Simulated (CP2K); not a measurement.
# ZnSiNH4Cl (SMILES [SiH3][NH][Zn][Cl]): PM6

Aim: the energy change on altering one bond length of ZnSiNH4Cl at PM6, from 2 runs. 

The calculation is run with CP2K 2026.2.

4 further runs of the same task are left out: 2 that didn't finish, 2 set aside as unsound or not needed.

**1. The system as given**

The species is ZnSiNH4Cl (8 atoms), meant as a singlet with charge 0. SMILES: `[SiH3][NH][Zn][Cl]`. Geometry: a GFN2-xTB relaxation, a rough one for these elements and not checked as a minimum.

Bond lengths: Si1–N2 1.728 Å, N2–Zn3 1.845 Å, Zn3–Cl4 2.076 Å, Si1–H5 1.473 Å, Si1–H6 1.464 Å, Si1–H7 1.465 Å, N2–H8 1.008 Å. Angles: Si1–N2–Zn3 127.3°, N2–Zn3–Cl4 161.6°, Si1–N2–H8 112.8°, Zn3–N2–H8 114.3°, N2–Si1–H5 113.2°, N2–Si1–H6 104.9°, N2–Si1–H7 105.7°, H5–Si1–H6 109.8°, H5–Si1–H7 109.6°, H6–Si1–H7 113.4°.

**2. Energy and gradient at PM6**

Input file molecule.xyz:

```xyz
8

Si     0.018260     1.186090     0.394990
N     -0.267330    -0.516940     0.451300
Zn    -0.000710    -1.741530    -0.902240
Cl     0.926790    -3.046890    -2.224110
H     -0.983340     1.917540    -0.399670
H     -0.039730     1.624140     1.790380
H      1.341460     1.347180    -0.211710
H     -0.995400    -0.769570     1.101070
```

Input file job.inp:

```
&GLOBAL
    PROJECT_NAME job
    RUN_TYPE ENERGY_FORCE
    PRINT_LEVEL MEDIUM
&END

&FORCE_EVAL
    METHOD QUICKSTEP
    &DFT
        CHARGE 0
        MULTIPLICITY 1
        &QS
            METHOD PM6
            EPS_DEFAULT 1.0E-10
            &SE
                &COULOMB
                    CUTOFF [angstrom] 50
                    RC_RANGE [angstrom] 0
                &END
                &EXCHANGE
                    CUTOFF [angstrom] 50
                    RC_RANGE [angstrom] 0
                &END
            &END
        &END
        ! isolated system
        &POISSON
            PERIODIC NONE
            POISSON_SOLVER ANALYTIC
        &END
        ! SCF settings
        &SCF
            SCF_GUESS ATOMIC
            EPS_SCF 1.0E-07
            MAX_SCF 150
            ADDED_MOS 4
            &DIAGONALIZATION
                ALGORITHM STANDARD
            &END
            &MIXING
                METHOD DIRECT_P_MIXING
                ALPHA 0.4
            &END
            &SMEAR ON
                METHOD FERMI_DIRAC
                ELECTRONIC_TEMPERATURE [K] 300
            &END
        &END
        &PRINT
            &MOMENTS
                PERIODIC F
                REFERENCE COM
                MAX_MOMENT 1
            &END
            &MO ON
                ENERGIES T
                OCCUPATION_NUMBERS T
                NDIGITS 6
                &EACH
                    QS_SCF 0
                &END
                ADD_LAST NUMERIC
            &END
            &HIRSHFELD OFF
            &END
        &END
    &END
    &SUBSYS
        ! box in angstrom
        &CELL
            ABC [angstrom] 14.3 17 16
            PERIODIC NONE
        &END
        &TOPOLOGY
            COORD_FILE_NAME molecule.xyz
            COORD_FILE_FORMAT XYZ
            &CENTER_COORDINATES
            &END
        &END
    &END
    ! extra output
    &PRINT
        &FORCES ON
        &END
    &END
&END
```

On the command line:

```bash
OMP_NUM_THREADS=1 cp2k.psmp job.inp > job.out
```

Output:

```text
CP2K| version string:                                       CP2K version 2026.2
[...]
 GLOBAL| Method name                                                        CP2K
[...]
 GLOBAL| Run type                                                   ENERGY_FORCE
[...]
                             - Atoms:                                          8
[...]
                             - Spherical basis functions:                     30
[...]
 Number of electrons:                                                         22
[...]
     1 P_Mix/Diag. 0.40E+00    0.0     0.75405525       -17.2524660552 -1.73E+01
[...]
    21 DIIS/Diag.  0.49E-07    0.0     0.00000008       -21.7173762669  0.00E+00
  *** SCF run converged in    21 steps ***
  Core-core repulsion energy [eV]:                            864.25195616927067
  Core Hamiltonian energy [eV]:                              -916.98106275941439
  Two-electron integral energy [eV]:                        -1076.46151073045917
  Electronic energy [eV]:                                   -1455.21181812464397
  Electronic entropic energy:                                  -0.00000000000000
  Fermi energy:                                                -0.09015366179682
  Total energy [eV]:                                         -590.95986195537330
  Atomic reference energy [eV]:                               589.89780810156174
  Heat of formation [kcal/mol]:                               -24.49154563633336
[...]
 SE_DIPOLE| Moment [Debye]          1.80530826       0.39301291      -0.33345099
 SE_DIPOLE| Derivative [a.u.]       0.00000000       0.00000000       0.00000000
 ENERGY| Total FORCE_EVAL ( QS ) energy [hartree]            -21.717376266881363
 FORCES| Atomic forces [hartree/bohr]
 FORCES|   Atom     x               y               z               |f|
 FORCES|      1  4.18827766E-03 -1.03455623E-02 -6.19286714E-03   1.27641660E-02
 FORCES|      2 -5.07601307E-03 -4.73668121E-03 -2.24380975E-02   2.34876622E-02
 FORCES|      3  1.01926789E-02  1.52395381E-02  1.39418969E-02   2.30328182E-02
 FORCES|      4 -4.95045552E-03  4.04785980E-04  1.10944803E-04   4.96821600E-03
 FORCES|      5  1.23285550E-03  4.62435442E-04  1.52708196E-03   2.01637262E-03
 FORCES|      6  3.43617995E-04  4.36552692E-03  1.19523845E-03   4.53921729E-03
 FORCES|      7  2.29764909E-03  4.74804902E-03 -3.74181782E-04   5.28802163E-03
 FORCES|      8 -8.22861056E-03 -1.01380919E-02  1.22299843E-02   1.78903174E-02
 FORCES| Sum     7.97972799E-17  2.08166817E-16  2.77555756E-17
 FORCES| Total atomic force                                       2.24658411E-16
[...]
```

It took 0.96 s on 1 thread of Intel Xeon at 2.60GHz (Ice Lake), shared host; peak memory 0.19 GiB.

**3. The distorted shape, same level**

Input file molecule.xyz:

```xyz
8

Si    -0.074502     1.316643     0.527194
N     -0.360092    -0.386387     0.583504
Zn    -0.093472    -1.610977    -0.770036
Cl     0.926790    -3.046890    -2.224110
H     -1.076102     2.048093    -0.267466
H     -0.132492     1.754693     1.922584
H      1.248698     1.477733    -0.079506
H     -1.088162    -0.639017     1.233274
```

Input file molecule.inp:

```
&FORCE_EVAL
   METHOD Quickstep
   &DFT
      CHARGE 0
      MULTIPLICITY 1
      &QS
         METHOD PM6
         EPS_DEFAULT 1.0E-10
         &SE
            &COULOMB
               CUTOFF [angstrom] 50
               RC_RANGE [angstrom] 0
            &END COULOMB
            &EXCHANGE
               CUTOFF [angstrom] 50
               RC_RANGE [angstrom] 0
            &END EXCHANGE
         &END SE
      &END QS
      # no periodic images
      &POISSON
         PERIODIC NONE
         POISSON_SOLVER ANALYTIC
      &END POISSON
      # SCF settings
      &SCF
         SCF_GUESS ATOMIC
         EPS_SCF 1.0E-07
         MAX_SCF 150
         ADDED_MOS 4
         &DIAGONALIZATION
            ALGORITHM STANDARD
         &END DIAGONALIZATION
         &MIXING
            METHOD DIRECT_P_MIXING
            ALPHA 0.4
         &END MIXING
         &SMEAR ON
            METHOD FERMI_DIRAC
            ELECTRONIC_TEMPERATURE [K] 300
         &END SMEAR
      &END SCF
      # extra output
      &PRINT
         &MOMENTS
            PERIODIC F
            REFERENCE COM
            MAX_MOMENT 1
         &END MOMENTS
         &MO ON
            ENERGIES T
            OCCUPATION_NUMBERS T
            NDIGITS 6
            &EACH
               QS_SCF 0
            &END EACH
            ADD_LAST NUMERIC
         &END MO
         &HIRSHFELD OFF
         &END HIRSHFELD
      &END PRINT
   &END DFT
   &SUBSYS
      # box in angstrom
      &CELL
         ABC [angstrom] 14.3 17.1 16.1
         PERIODIC NONE
      &END CELL
      &TOPOLOGY
         COORD_FILE_NAME molecule.xyz
         COORD_FILE_FORMAT XYZ
         &CENTER_COORDINATES
         &END CENTER_COORDINATES
      &END TOPOLOGY
   &END SUBSYS
   &PRINT
      &FORCES ON
      &END FORCES
   &END PRINT
&END FORCE_EVAL

&GLOBAL
   PROJECT molecule
   RUN_TYPE ENERGY_FORCE
   PRINT_LEVEL MEDIUM
&END GLOBAL
```

On the command line:

```bash
OMP_NUM_THREADS=1 cp2k.psmp molecule.inp > molecule.out
```

Output:

```text
CP2K| version string:                                       CP2K version 2026.2
[...]
 GLOBAL| Method name                                                        CP2K
[...]
 GLOBAL| Run type                                                   ENERGY_FORCE
[...]
                             - Atoms:                                          8
[...]
                             - Spherical basis functions:                     30
[...]
 Number of electrons:                                                         22
[...]
     1 P_Mix/Diag. 0.40E+00    0.0     0.75675265       -17.2882386848 -1.73E+01
[...]
    20 DIIS/Diag.  0.28E-07    0.0     0.00000008       -21.7100156558  7.11E-15
  *** SCF run converged in    20 steps ***
  Core-core repulsion energy [eV]:                            847.22301334019619
  Core Hamiltonian energy [eV]:                              -922.65011065510828
  Two-electron integral energy [eV]:                        -1030.66494445257104
  Electronic energy [eV]:                                   -1437.98258288139391
  Electronic entropic energy:                                  -0.00000000000000
  Fermi energy:                                                -0.09886187826415
  Total energy [eV]:                                         -590.75956954119761
  Atomic reference energy [eV]:                               589.89780810156174
  Heat of formation [kcal/mol]:                               -19.87269247291698
[...]
 SE_DIPOLE| Moment [Debye]          2.23119999      -0.06905511      -0.77563972
 SE_DIPOLE| Derivative [a.u.]       0.00000000       0.00000000       0.00000000
 ENERGY| Total FORCE_EVAL ( QS ) energy [hartree]            -21.710015655777084
 FORCES| Atomic forces [hartree/bohr]
 FORCES|   Atom     x               y               z               |f|
 FORCES|      1  3.92742068E-03 -1.02318088E-02 -4.80088856E-03   1.19650773E-02
 FORCES|      2 -5.53949632E-03  3.44966922E-04 -1.72361207E-02   1.81077022E-02
 FORCES|      3  2.37122323E-02 -1.03033988E-02 -1.30836077E-02   2.89760380E-02
 FORCES|      4 -1.76441840E-02  2.00390337E-02  2.01578263E-02   3.34547166E-02
 FORCES|      5  1.24040571E-03  3.11341893E-04  1.37741199E-03   1.87957546E-03
 FORCES|      6  4.44733291E-04  4.76818123E-03  1.04649916E-03   4.90188744E-03
 FORCES|      7  2.26557015E-03  4.42605675E-03 -6.02130141E-04   5.00852744E-03
 FORCES|      8 -8.40668185E-03 -9.35437283E-03  1.31410096E-02   1.81896324E-02
 FORCES| Sum    -1.24900090E-16 -2.08166817E-16 -1.24900090E-16
 FORCES| Total atomic force                                       2.73008221E-16
[...]
```

Wall time 0.97 s (1 thread of Intel Xeon at 2.60GHz (Ice Lake), shared host); peak memory 0.19 GiB.

**4. Outcome**

At PM6:

| quantity | value |
| --- | --- |
| first shape: total energy | -21.71738 Eh |
| first shape: dipole moment | 1.88 D |
| first shape: HOMO energy | -9.92 eV |
| first shape: LUMO energy | -1.56 eV |
| first shape: HOMO–LUMO gap | 8.36 eV |
| first shape: heat of formation at this unrelaxed shape | -24.5 kcal/mol |
| first shape: largest force on an atom | 1.208 eV/Å |
| distorted shape: total energy | -21.71002 Eh |
| distorted shape: dipole moment | 2.36 D |
| distorted shape: HOMO energy | -10.00 eV |
| distorted shape: LUMO energy | -1.79 eV |
| distorted shape: HOMO–LUMO gap | 8.21 eV |
| distorted shape: heat of formation at this unrelaxed shape | -19.9 kcal/mol |
| distorted shape: largest force on an atom | 1.720 eV/Å |
| energy change with the Zn3–Cl4 bond stretched from 2.076 to 2.284 Å | 0.200 eV |

What this shows: With the Zn3–Cl4 bond stretched from 2.076 to 2.284 Å the energy rises by 0.20 eV (19.3 kJ/mol). The first shape isn't relaxed at this level, so the change isn't measured from a minimum. The largest force (first shape) is 1.21 eV/Å: the shape isn't a stationary point for this species at this level.
